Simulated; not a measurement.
# ZnBr2: further runs on a relaxed guess, part 2 of 3

This session takes a relaxed cell of ZnBr2 and sets out to get its elastic tensor, locate the band edges and the effective masses and repeat the electronic structure at other levels of theory.

DFT PBE, scalar-relativistic, plane waves, PAW. The steps go on from the part before.

### Step 3. Seeking the band edges over the whole zone

Input file input.yaml:

```yaml
crystal:
  lattice:
    - [7.847153603, 0.0, 0.0]
    - [0.0, 6.6155958372, 0.0]
    - [-1.2048670947, 0.0, 7.7947795154]
  atoms:
    - { symbol: Zn, position: [0.957295699, 0.2241847055, 0.6521972967] }
    - { symbol: Zn, position: [0.042704301, 0.7241847055, 0.3478027033] }
    - { symbol: Zn, position: [0.358898127, 0.0220692326, 0.0532467855] }
    - { symbol: Zn, position: [0.641101873, 0.5220692326, 0.9467532145] }
    - { symbol: Br, position: [0.115525195, 0.376940303, 0.4418469499] }
    - { symbol: Br, position: [0.884474805, 0.876940303, 0.5581530501] }
    - { symbol: Br, position: [0.1190832979, 0.2463452237, 0.9427700418] }
    - { symbol: Br, position: [0.6727538256, 0.3712931883, 0.6674675924] }
    - { symbol: Br, position: [0.3272461744, 0.8712931883, 0.3325324076] }
    - { symbol: Br, position: [0.8809167021, 0.7463452237, 0.0572299582] }
    - { symbol: Br, position: [0.599567467, 0.2589060526, 0.1507756644] }
    - { symbol: Br, position: [0.400432533, 0.7589060526, 0.8492243356] }
basis:
  ecutwfc: 420
kpoints:
  mp_grid: { grid: [4, 4, 4] }
  band_path: { path: [VBM, CBM], npoints: 2 }
hamiltonian:
  xc: pbe
scf:
  occupations: { method: gaussian, width: 0.02 }
output:
  forces: false
  stress: false
  eigenvalues: true
checkpoint:
  read: start.run
  write: ck
  compress: false
  write_wavefunctions: false
  write_every: 100000
```

Started as:

```
> dft run input.yaml --threads 4 --pin off --max-ram 8192MiB --backend cpu --events-out ev --progress --plain --runs-dir out
```

What it wrote, shortened:

```text
Warning: checkpoint.read: basis.xc_grid differs: saved 2, current 1 (points along each axis for each point of the dense box; where the key is left out runs that use forces, runs that use the stress, dielectric runs by a finite field, finite-displacement phonons, runs of [...]
Warning: RAYON_NUM_THREADS=4 ignored (pool sized by the plan → 4); use --threads N
[...]
Pseudopotentials: kind: paw
Pseudopotential: Zn, paw, valence charge 12, recommended cutoff 420 eV (normal), Zn.paw
Pseudopotential: Br, paw, valence charge 7, recommended cutoff 420 eV (normal), Br.paw
Functional definition: PBE
[...]
SCF iter   3: F=-35552.180200 eV  HF=-35552.180200 eV  |F-HF|=3.22e-9  |Δ(HF+E_count)|=   6.32e-9  Δρ=1.01e-6  dr2=3.51e-9  ethr=1.17e-11  ⟨swp⟩=1.0  Hψ=5257  notcnv=0
[...]
NSCF: frozen V_eff on 80 k-points
NSCF: frozen V_eff on 80 k-points
NSCF: frozen V_eff on 52 k-points
NSCF: frozen V_eff on 8 k-points
NSCF: frozen V_eff on 7 k-points
NSCF: frozen V_eff on 7 k-points
NSCF: frozen V_eff on 7 k-points
NSCF: frozen V_eff on 3 k-points
SCF converged after 3 iterations
Free energy (F): -35552.180200 eV
[...]
E sigma→0 (E₀):  -35552.180200 eV
Fermi energy:    2.307170 eV
[...]
--- Band table (eV; the first three rows and the last of 30) ---
[...]
```

Run time: 31 s. Hardware: 4 threads of AMD EPYC 9R45 (Zen 5), shared host; peak memory 1.6 GiB.

start.run is the saved state of the run that this one goes on from.

### Step 4. Eigenvalues a small step from each edge

input.yaml, as its differences from that of step 3:

```diff
@@ -22,3 +22,2 @@
   mp_grid: { grid: [4, 4, 4] }
-  band_path: { path: [VBM, CBM], npoints: 2 }
 hamiltonian:
@@ -31,2 +30,35 @@
   eigenvalues: true
+  eigenstates:
+    kpoints:
+      - [0.0, 0.0, 0.0]
+      - [0.024978266, 0.0, -0.003835211]
+      - [-0.024978266, 0.0, 0.003835211]
+      - [0.0, 0.021058096, 0.0]
+      - [0.0, -0.021058096, 0.0]
+      - [0.0, 0.0, 0.024811554]
+      - [0.0, 0.0, -0.024811554]
+      - [0.017662301, 0.014890322, -0.002711904]
+      - [-0.017662301, -0.014890322, 0.002711904]
+      - [0.017662301, 0.0, 0.014832514]
+      - [-0.017662301, 0.0, -0.014832514]
+      - [0.0, 0.014890322, 0.017544418]
+      - [0.0, -0.014890322, -0.017544418]
+      - [0.014421208, 0.012157897, 0.012110697]
+      - [-0.014421208, -0.012157897, -0.012110697]
+      - [0.0, 0.0, 0.0]
+      - [0.024978266, 0.0, -0.003835211]
+      - [-0.024978266, 0.0, 0.003835211]
+      - [0.0, 0.021058096, 0.0]
+      - [0.0, -0.021058096, 0.0]
+      - [0.0, 0.0, 0.024811554]
+      - [0.0, 0.0, -0.024811554]
+      - [0.017662301, 0.014890322, -0.002711904]
+      - [-0.017662301, -0.014890322, 0.002711904]
+      - [0.017662301, 0.0, 0.014832514]
+      - [-0.017662301, 0.0, -0.014832514]
+      - [0.0, 0.014890322, 0.017544418]
+      - [0.0, -0.014890322, -0.017544418]
+      - [0.014421208, 0.012157897, 0.012110697]
+      - [-0.014421208, -0.012157897, -0.012110697]
+    e_range: [-4.596124, 4.596124]
 checkpoint:
```

Started as:

```
> dft run input.yaml --threads 4 --pin off --max-ram 8192MiB --backend cpu --events-out ev --progress --plain --runs-dir out
```

What it wrote:

```text
Warning: checkpoint.read: basis.xc_grid differs: saved 2, current 1 (points along each axis for each point of the dense box; where the key is left out runs that use forces, runs that use the stress, dielectric runs by a finite field, finite-displacement phonons, runs of phonons.displacement_patterns under a GGA or a meta-GGA, phonons by method: dfpt, dielectric runs by the response, runs on support functions, runs on PAW files under a meta-GGA or a hybrid on one, runs at kind: all_electron or under a hybrid on a GGA, runs under a text's formulas of a gradient, and runs on PAW files that evaluate rPW86 or Becke's exchange or LYP's correlation can take a finer level, which can go by the root key accuracy; a number is taken as typed: the saved number, typed, holds this deck to the state's level, where the deck is accepted there); the SCF iterates at this deck's level from the saved density; a trajectory continued from that state goes on on another energy surface; basis.xc_grid: 2, typed and accepted, keeps it on the saved one
Warning: RAYON_NUM_THREADS=4 ignored (pool sized by the plan → 4); use --threads N
[... 9 set-up lines as earlier in the session ...]
Crystal: 12 atoms, lattice volume = 404.655 Å³
Basis set: ecut = 420 eV, 7893 PW (Γ)
Bands: 64, of which v1, the nominal top of the filled ones, is band 52 counted from 1 (51 counted from 0)
[... 2 set-up lines as earlier in the session ...]
k-points: 30 of 64 (time reversal used)
[... 5 set-up lines as earlier in the session ...]
Initial density: read from a saved state, or passed on in memory by an earlier SCF of this step, an earlier step, the calling program or the single point that the run made first
[... 2 set-up lines as earlier in the session ...]
iter 1 solved again at ethr=1.09e-6 eV; its pass at ethr=3.10e-3 eV (dr2=1.14e-3 eV) is discarded
SCF iter   1: F=—  HF=-35552.180064 eV  |F-HF|=—  |Δ(HF+E_count)|=         —  Δρ=3.75e-6  dr2=5.04e-8  ethr=1.09e-6  ⟨swp⟩=4.3  Hψ=14977  notcnv=0
eigensolver tolerance schedule: the retry pair's looser diagonalisation over-reported the residual by 22541.35 of it (diagonalisation noise at an unbounded share of the residual, at the tolerance the schedule requests for it); recorded, not acted on — ethr = c·dr2/N_el stays at c = 1.0e-1
preconditioner: auto → Resta (q_TF=auto, 2.175 Å⁻¹)  ε∞=3.9  [insulator: Δε(μ)=3.096 eV  Ē_g=10.977 eV  σ=0.020 eV  W_gap=1.00  n_scr=78 (ndim 8)  ℏωp=18.8 eV  f_vac=0.161  D(μ)=0.00/eV (n_scr^D=0)  ε∞_Penn≈3.9]
SCF iter   2: F=—  HF=-35552.180200 eV  |F-HF|=—  |Δ(HF+E_count)|=   1.36e-4  Δρ=1.32e-6  dr2=1.22e-8  ethr=4.84e-11  ⟨swp⟩=8.7  Hψ=8705  notcnv=0
SCF iter   3: F=-35552.180200 eV  HF=-35552.180200 eV  |F-HF|=3.22e-9  |Δ(HF+E_count)|=   6.32e-9  Δρ=1.01e-6  dr2=3.51e-9  ethr=1.17e-11  ⟨swp⟩=1.0  Hψ=5257  notcnv=0
SCF 1 converged in 3 iterations: F = -35552.180200 eV  dr2 = 3.51e-9
NSCF: frozen V_eff on 30 k-points
SCF converged after 3 iterations
Free energy (F): -35552.180200 eV
Harris-Foulkes:  -35552.180200 eV  (|F-HF|=3.22e-9)
Internal energy: -35552.180200 eV  (E = F + TS)
E sigma→0 (E₀):  -35552.180200 eV
Fermi energy:    2.307170 eV
--- Per-component energies (eV) ---
  E_band       = -415.608035
  E_kinetic    = 1582.730459
  E_local      = -11973.408344  (includes V_loc(G=0)·N_el)
  E_nonlocal   = 3029.974907
  E_hartree    = 4835.248857
  E_xc         = -2655.945054
  E_vxc        = -1024.761242  (∫ρ·V_xc dr)
  E_paw        = -25296.688702  (= ΣΔE_a)
  E_vpaw       = -1700.637849  (= ΣTr[D̂ρ^β])
  E_aug_tail   = -0.001399  (compensation charges beyond the density's cutoff)
  E_ewald      = -5074.090922
  E_smearing   = -0.000000  (= −TS)
  E_closure    = -0.000000  (closes the sum)
  Σ components = -35552.180200   (vs F -35552.180200, Δ=0.00e0)
--- Band table (eV; the first three rows and the last of 30) ---
  k-point 0: bands = ["-12.9053", "-12.6229", "-12.5233", "-12.4961", "-12.4835", "-12.4740", "-12.4062", "-12.3722", "-4.7785", "-4.7633", "-4.7277", "-4.7205", "-4.6909", "-4.6786", "-4.6372", "-4.6069", "-4.5292", "-4.5290", "-4.4977", "-4.4947", "-4.4596", "-4.4419", "-4.4348", "-4.4179", "-4.4141", "-4.3991", "-4.3840", "-4.3795", "-3.2931", "-3.2345", "-2.8508", "-1.7603", "-1.5608", "-1.4533", "-1.2908", "-1.0478", "-0.8760", "-0.6872", "-0.6236", "-0.5822", "-0.3010", "-0.2683", "-0.2179", "-0.1162", "0.1452", "0.3130", "0.3613", "0.3976", "0.5801", "0.6188", "0.6872", "0.7591", "3.8552", "5.4433", "5.4851", "6.0548", "7.1213", "7.3227", "7.5041", "7.6085", "7.9155", "8.0587", "8.4276", "8.5977"]
  k-point 1: bands = ["-12.8728", "-12.6764", "-12.5168", "-12.4882", "-12.4816", "-12.4562", "-12.4135", "-12.3812", "-4.7793", "-4.7598", "-4.7372", "-4.7187", "-4.6964", "-4.6759", "-4.6551", "-4.5960", "-4.5321", "-4.5009", "-4.4951", "-4.4903", "-4.4650", "-4.4450", "-4.4376", "-4.4242", "-4.4049", "-4.4023", "-4.3865", "-4.3841", "-3.3550", "-3.2259", "-2.6440", "-1.8978", "-1.4408", "-1.3589", "-1.2367", "-1.1132", "-0.9629", "-0.7466", "-0.5958", "-0.5509", "-0.4651", "-0.1984", "-0.0476", "-0.0271", "0.0903", "0.1814", "0.3535", "0.3806", "0.3993", "0.5371", "0.6302", "0.7231", "4.2157", "5.1710", "5.8034", "6.1480", "7.1393", "7.3149", "7.4434", "7.6328", "7.8984", "8.0877", "8.2779", "8.4476"]
  k-point 2: bands = ["-12.8054", "-12.7608", "-12.4982", "-12.4945", "-12.4643", "-12.4590", "-12.4095", "-12.3984", "-4.7800", "-4.7513", "-4.7502", "-4.7126", "-4.7092", "-4.6801", "-4.6544", "-4.5944", "-4.5284", "-4.4926", "-4.4875", "-4.4704", "-4.4668", "-4.4621", "-4.4366", "-4.4212", "-4.4127", "-4.4022", "-4.3887", "-4.3874", "-3.3895", "-3.2158", "-2.3866", "-2.0686", "-1.3769", "-1.3548", "-1.1532", "-1.0424", "-1.0098", "-0.8496", "-0.5827", "-0.4809", "-0.4794", "-0.2193", "-0.1204", "-0.0231", "0.0865", "0.2040", "0.2460", "0.2813", "0.3194", "0.5463", "0.5985", "0.6537", "4.7445", "4.9382", "5.8089", "6.3548", "7.0913", "7.2727", "7.3921", "7.6624", "7.8030", "8.0758", "8.2272", "8.6186"]
  k-point 29: bands = ["-12.6784", "-12.6784", "-12.5709", "-12.5709", "-12.4794", "-12.4794", "-12.4241", "-12.4241", "-4.7574", "-4.7574", "-4.7307", "-4.7307", "-4.6899", "-4.6899", "-4.6406", "-4.6406", "-4.5131", "-4.5131", "-4.4906", "-4.4906", "-4.4490", "-4.4490", "-4.4433", "-4.4433", "-4.4291", "-4.4291", "-4.3963", "-4.3963", "-3.0932", "-3.0932", "-2.6075", "-2.6075", "-1.3132", "-1.3132", "-0.9548", "-0.9548", "-0.7677", "-0.7677", "-0.4593", "-0.4593", "-0.3233", "-0.3233", "-0.1034", "-0.1034", "0.1621", "0.1621", "0.2656", "0.2656", "0.3365", "0.3365", "0.5643", "0.5643", "4.9727", "4.9727", "5.9171", "5.9171", "7.3396", "7.3396", "7.6769", "7.6769", "8.0737", "8.0737", "8.4049", "8.4049"]
```

It took 14 s on 4 threads of AMD EPYC 9R45 (Zen 5), shared host; peak memory 1.2 GiB.

The search puts the valence top at k = (0.000, 0.000, 0.000) and the conduction bottom at (0.000, 0.000, 0.000), 3.10 eV apart.

Effective masses from the curvature, by central differences over 0.02 1/Å, in electron masses along Cartesian directions (n/a: flat, of the wrong sign, or not an extremum):

| carrier | band | x | y | z | [110] | [101] | [011] | [111] |
| --- | --- | --- | --- | --- | --- | --- | --- | --- |
| hole | 52 | 2.66 | 0.62 | 4.00 | 1.01 | 5.39 | 1.08 | 1.51 |
| electron | 53 | 0.42 | 0.41 | 0.36 | 0.41 | 0.41 | 0.38 | 0.41 |

(Part 2 of 3 ends here.)
